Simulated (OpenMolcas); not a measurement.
**C2H7BO (SMILES CBOC): a chain of runs**

We compute a single-point energy (HF/ANO-R0), then the energy (CASSCF(2,2)/ANO-R1), then an energy scan (CASPT2(2,2)/ANO-R1), then the energy along one coordinate (SC-NEVPT2(2,2)/ANO-R1), then the energy along one coordinate (MC-PDFT[tPBE](2,2)/ANO-R1) of C2H7BO. 

Program for the calculation: OpenMolcas 26.06.

## 1. The molecule

C2H7BO: 11 atoms, total charge 0, spin state singlet. As SMILES, `CBOC`. The shape is that of a PBE0-D4/def2-TZVP optimisation. This is one conformer, not always the lowest.

Bond lengths: C1–B2 1.560 Å, B2–O3 1.348 Å, O3–C4 1.411 Å, C1–H5 1.091 Å, C1–H6 1.096 Å, C1–H7 1.096 Å, B2–H8 1.208 Å, C4–H9 1.092 Å, C4–H10 1.094 Å, C4–H11 1.092 Å. Some angles: C1–B2–O3 119.6°, B2–O3–C4 122.3°, C1–B2–H8 122.0°, O3–B2–H8 118.4°, B2–C1–H5 113.4°, B2–C1–H6 110.3°, B2–C1–H7 110.1°, O3–C4–H9 109.0°, O3–C4–H10 111.4°, O3–C4–H11 109.1°.

## 2. A single-point energy at HF/ANO-R0 (sfX2C) (run 1)

Contents of mol.xyz:

```xyz
11

C     -1.306200     1.341700    -0.364700
B     -0.434700     0.206700     0.257100
O      0.626600    -0.267100    -0.425200
C      1.454400    -1.289700     0.083900
H     -0.966000     1.657000    -1.352600
H     -2.351400     1.021300    -0.437600
H     -1.315700     2.214600     0.297900
H     -0.678700    -0.268200     1.340800
H      1.446400    -2.133000    -0.610100
H      1.113800    -1.626100     1.067400
H      2.476800    -0.914200     0.163700
```

Contents of step1.inp:

```
* C2H7BO Hartree-Fock

&gateway
  coord
  mol.xyz
  basis
  ANO-R0
  group
  NoSym

&seward

&scf
  prorbitals
  0

&localisation
  occupied
  freeze
  pipek-mezey

&localisation
  fileorb
  $Project.LocOrb
  virtual
  pipek-mezey
```

Started as:

```
export MOLCAS_MEM=1860
pymolcas step1.inp > step1.log
```

Output:

```text
--- Start Module: gateway ---
[...]
--- Stop Module: gateway /rc=_RC_ALL_IS_WELL_ ---
[...]
      Basis functions           27
[...]
       Convergence after  12 Iterations
[...]
::    Total SCF energy                               -178.7762230796
[...]
      Total spin, S                                     0.0000000000
[...]
      Total electronic charge=   32.000000
      Total            charge=   -0.000000
[...]
      Dipole Moment (debye):
      Origin of the operator (angstrom)=    0.1161   -0.0245   -0.1183
                   X=  1.4094E+00               Y= -8.9735E-01               Z= -4.6975E-01           Total=  1.7356E+00
      Quadrupole Moment (debye*angstrom):
[...]
--- Start Module: localisation ---
[...]
--- Stop Module: localisation /rc=_RC_ALL_IS_WELL_ ---
--- Start Module: localisation ---
[...]
--- Stop Module: localisation /rc=_RC_ALL_IS_WELL_ ---
[...]
```

It took 2.7 s on 1 thread of Arm Neoverse V2, shared host; peak memory 0.38 GiB.

## 3. A single-point energy at CASSCF(2,2)/ANO-R1 (sfX2C, RICD fitting) (run 2)

mol.xyz is that of step 2.

Contents of step2.inp:

```
&GATEWAY
  Coord=mol.xyz
  Basis=ANO-R0
  Group=NoSym

&SEWARD

&RASSCF
  FileOrb=$CurrDir/step1.LocOrb
  Alter=2
  1 11 16
  1 17 26
  Spin=1
  Nactel=2 0 0
  Inactive=15
  Ras2=2
  OrbListing=Nothing
>>> COPY $Project.RunFile RUNFIL1
>>> COPY $Project.RasOrb INPORB

&GATEWAY
  Coord=mol.xyz
  Basis=ANO-R1
  Group=NoSym
  RICD

&SEWARD
>>> COPY $Project.RunFile RUNFIL2

&EXPBAS

&RASSCF
  FileOrb=$Project.ExpOrb
  Spin=1
  Nactel=2 0 0
  Inactive=15
  Ras2=2
  OrbListing=Nothing
```

Started as:

```
export MOLCAS_MEM=1860
pymolcas step2.inp > step2.log
```

Output:

```text
--- Start Module: gateway ---
[...]
      Basis functions           27
[...]
      Number of active orbitals                  2
[...]
      Spin quantum number                      0.0
[...]
      Active orbitals                            2
[...]
      Number of CSFs                             3
[...]
      Number of root(s) required                 1
[...]
      Convergence after 12 iterations
[...]
      printout of CI-coefficients larger than  0.05 for root  1
      energy=    -178.786145
      conf/sym  11     Coeff  Weight
             1  20   0.99693 0.99387
             3  02  -0.07828 0.00613
      Natural orbitals and occupation numbers for root  1
      sym 1:   1.987744   0.012256
      ************************************************************************************************************************
      *                                                    Final results                                                     *
[...]
::    RASSCF root number  1 Total energy:   -178.78614544
[...]
      Basis functions           91
[...]
      Convergence after 13 iterations
[...]
      Natural orbitals and occupation numbers for root  1
      sym 1:   1.987918   0.012082
      ************************************************************************************************************************
      *                                                    Final results                                                     *
[...]
::    RASSCF root number  1 Total energy:   -179.55657652
[...]
      Total electronic charge=   32.000000
      Total            charge=   -0.000000
[...]
      Dipole Moment (debye):
      Origin of the operator (angstrom)=    0.1161   -0.0245   -0.1183
                   X=  4.6827E-01               Y= -7.7165E-01               Z=  6.0257E-01           Total=  1.0853E+00
      Quadrupole Moment (debye*angstrom):
[...]
```

Wall time 8.4 s (1 thread of Arm Neoverse V2, shared host); peak memory 0.38 GiB.

## 4. The energy along one coordinate at CASPT2(2,2)/ANO-R1 (sfX2C, RICD fitting, ipea shift 0.25 Eh, pt2 variant SS) (run 3)

Contents of step3.input:

```
>>> EXPORT MOLCAS_PRINT=2
>>> COPY $CurrDir/step2.RasOrb $Project.RasOrb
>>> ForEach K in (1, 2, 3, 4, 5, 6, 7, 8, 9)

&gateway
 coord=$CurrDir/point$K.xyz
 basis=ANO-R1
 group=NoSym
 ricd

&seward

&rasscf
 fileorb=$Project.RasOrb
 spin=1
 nactel=2 0 0
 inactive=15
 ras2=2
 orblisting=Nothing

&caspt2
 imaginary=0.2
 frozen=4
>>> EndDo
```

Started as:

```
export MOLCAS_MEM=1860
pymolcas step3.input > step3.log
```

Output:

```text
[...]
      Basis functions           91
[...]
      Number of active orbitals                  2
[...]
      Spin quantum number                      0.0
[...]
      Active orbitals                            2
[...]
      Number of CSFs                             3
[...]
      Number of root(s) required                 1
[...]
      Convergence after 10 iterations
[...]
      printout of CI-coefficients larger than  0.05 for root  1
      energy=    -179.534491
      conf/sym  11     Coeff  Weight
             1  20   0.99817 0.99634
             3  02  -0.06050 0.00366
      Natural orbitals and occupation numbers for root  1
      sym 1:   1.992679   0.007321
      ************************************************************************************************************************
      *                                                    Final results                                                     *
[...]
::    RASSCF root number  1 Total energy:   -179.53449058
[...]
::    CASPT2 Root  1     Total energy:   -180.10000223
[...]
      Convergence after 10 iterations
[...]
      Natural orbitals and occupation numbers for root  1
      sym 1:   1.987928   0.012072
      ************************************************************************************************************************
      *                                                    Final results                                                     *
[...]
      Convergence after 10 iterations
[...]
      Convergence after  9 iterations
[...]
      Convergence after  9 iterations
[...]
::    RASSCF root number  1 Total energy:   -179.39875031
[...]
::    CASPT2 Root  1     Total energy:   -179.93966799
[...]
      Convergence after  8 iterations
[...]
::    RASSCF root number  1 Total energy:   -179.39535139
[...]
      Reference weight:           0.85148
[...]
::    CASPT2 Root  1     Total energy:   -179.93467764
[...]
```

Run time: 56 s. Hardware: 1 thread of Arm Neoverse V2, shared host; peak memory 0.084 GiB.

The scan, from its lowest point:

| B2–C1 (Å) | energy (kJ/mol) |
| --- | --- |
| 1.404 | 49.2 |
| 1.560 | 0.0 |
| 1.716 | 17.5 |
| 1.950 | 93.9 |
| 2.262 | 213.0 |
| 2.652 | 334.8 |
| 3.120 | 423.4 |
| 3.745 | 470.1 |
| 4.681 | 483.2 |

## 5. The energy along one coordinate at SC-NEVPT2(2,2)/ANO-R1 (sfX2C, RICD fitting, pt2 variant SC-NEVPT2) (run 4)

Contents of step4.inp:

```
>>> COPY $CurrDir/step2.RasOrb $Project.RasOrb
>>> ForEach K in (1, 2, 3, 4, 5, 6, 7, 8, 9)

&GATEWAY
 Coord=$CurrDir/point$K.xyz
 Basis=ANO-R1
 Group=NoSym
 RICD

&SEWARD

&RASSCF
 FileOrb=$Project.RasOrb
 Spin=1
 Nactel=2 0 0
 Inactive=15
 Ras2=2
 OrbListing=Nothing

&CASPT2
 SC-NEVPT2
 Frozen=4
>>> EndDo
```

Started as:

```
export MOLCAS_MEM=1860
pymolcas step4.inp > step4.log
```

Output:

```text
--- Start Module: gateway ---
[...]
      Basis functions           91
[...]
      Number of active orbitals                  2
[...]
      Spin quantum number                      0.0
[...]
      Active orbitals                            2
[...]
      Number of CSFs                             3
[...]
      Number of root(s) required                 1
[...]
      Convergence after 10 iterations
[...]
      printout of CI-coefficients larger than  0.05 for root  1
      energy=    -179.534491
      conf/sym  11     Coeff  Weight
             1  20   0.99817 0.99634
             3  02  -0.06050 0.00366
      Natural orbitals and occupation numbers for root  1
      sym 1:   1.992679   0.007321
      ************************************************************************************************************************
      *                                                    Final results                                                     *
[...]
::    RASSCF root number  1 Total energy:   -179.53449058
[...]
::    SC-NEVPT2 Root  1     Total energy:   -180.09564438
[...]
      Convergence after 10 iterations
[...]
      Natural orbitals and occupation numbers for root  1
      sym 1:   1.987928   0.012072
      ************************************************************************************************************************
      *                                                    Final results                                                     *
[...]
      Convergence after 10 iterations
[...]
      Convergence after  9 iterations
[...]
      Convergence after  9 iterations
[...]
::    RASSCF root number  1 Total energy:   -179.39875031
[...]
::    SC-NEVPT2 Root  1     Total energy:   -179.93600858
[...]
      Convergence after  8 iterations
[...]
::    RASSCF root number  1 Total energy:   -179.39535139
[...]
::    SC-NEVPT2 Root  1     Total energy:   -179.93120502
[...]
```

It took 52 s on 1 thread of Arm Neoverse V2, shared host; peak memory 0.084 GiB.

The scan, from its lowest point:

| B2–C1 (Å) | energy (kJ/mol) |
| --- | --- |
| 1.404 | 51.4 |
| 1.560 | 0.0 |
| 1.716 | 15.5 |
| 1.950 | 89.7 |
| 2.262 | 208.3 |
| 2.652 | 332.1 |
| 3.120 | 423.4 |
| 3.745 | 470.5 |
| 4.681 | 483.1 |

## 6. An energy scan at MC-PDFT[tPBE](2,2)/ANO-R1 (sfX2C, RICD fitting) (run 5)

Contents of step5.inp:

```
>>> COPY $CurrDir/step2.RasOrb $Project.RasOrb
>>> ForEach K in (1, 2, 3, 4, 5, 6, 7, 8, 9)

&GATEWAY
  Coord=$CurrDir/point$K.xyz
  Basis=ANO-R1
  Group=NoSym
  RICD

&SEWARD

&RASSCF
  FileOrb=$Project.RasOrb
  Spin=1
  Nactel=2 0 0
  Inactive=15
  Ras2=2
  OrbListing=Nothing

&MCPDFT
  KSDFT=T:PBE
>>> EndDo
```

Started as:

```
export MOLCAS_MEM=1860
pymolcas step5.inp > step5.log
```

Output:

```text
--- Start Module: gateway ---
[...]
      Basis functions           91
[...]
      Number of active orbitals                  2
[...]
      Spin quantum number                      0.0
[...]
      Active orbitals                            2
[...]
      Number of CSFs                             3
[...]
      Number of root(s) required                 1
[...]
      Convergence after 10 iterations
[...]
      printout of CI-coefficients larger than  0.05 for root  1
      energy=    -179.534491
      conf/sym  11     Coeff  Weight
             1  20   0.99817 0.99634
             3  02  -0.06050 0.00366
      Natural orbitals and occupation numbers for root  1
      sym 1:   1.992679   0.007321
      ************************************************************************************************************************
      *                                                    Final results                                                     *
[...]
::    RASSCF root number  1 Total energy:   -179.53449058
[...]
::    MCPDFT root number  1 Total energy:   -180.38525949
[...]
      Convergence after 10 iterations
[...]
      Natural orbitals and occupation numbers for root  1
      sym 1:   1.987928   0.012072
      ************************************************************************************************************************
      *                                                    Final results                                                     *
[...]
      Convergence after 10 iterations
[...]
      Convergence after  9 iterations
[...]
      Convergence after  9 iterations
[...]
::    RASSCF root number  1 Total energy:   -179.39875031
[...]
::    MCPDFT root number  1 Total energy:   -180.21194102
[...]
      Convergence after  8 iterations
[...]
::    RASSCF root number  1 Total energy:   -179.39535139
[...]
::    MCPDFT root number  1 Total energy:   -180.20677645
[...]
```

Wall time 60 s (1 thread of Arm Neoverse V2, shared host); peak memory 0.084 GiB.

The scan, from its lowest point:

| B2–C1 (Å) | energy (kJ/mol) |
| --- | --- |
| 1.404 | 44.5 |
| 1.560 | 0.0 |
| 1.716 | 19.2 |
| 1.950 | 95.8 |
| 2.262 | 216.1 |
| 2.652 | 344.3 |
| 3.120 | 444.6 |
| 3.745 | 499.5 |
| 4.681 | 513.1 |

## 7. Results

| quantity | value |
| --- | --- |
| run 1, HF/ANO-R0: total energy | -178.77622 Eh |
| run 1, HF/ANO-R0: dipole moment | 1.74 D |
| run 1, HF/ANO-R0: HOMO energy | -12.64 eV |
| run 1, HF/ANO-R0: LUMO energy | 3.57 eV |
| run 1, HF/ANO-R0: HOMO–LUMO gap | 16.20 eV |
| run 2, CASSCF(2,2)/ANO-R1: total energy | -179.55658 Eh |
| run 2, CASSCF(2,2)/ANO-R1: dipole moment (CASSCF density) | 1.09 D |
| run 3, CASPT2(2,2)/ANO-R1: lowest energy of the scan | -180.11873 Eh |
| run 4, SC-NEVPT2(2,2)/ANO-R1: lowest energy of the scan | -180.11520 Eh |
| run 5, MC-PDFT[tPBE](2,2)/ANO-R1: lowest energy of the scan | -180.40220 Eh |

**Reading.** Mulliken charges (run 1, HF/ANO-R0) run from -0.98 on C1 to +0.31 on H9. Mulliken charges (run 2, CASSCF(2,2)/ANO-R1) run from -0.32 on O3 to +0.16 on B2; they depend strongly on the basis.
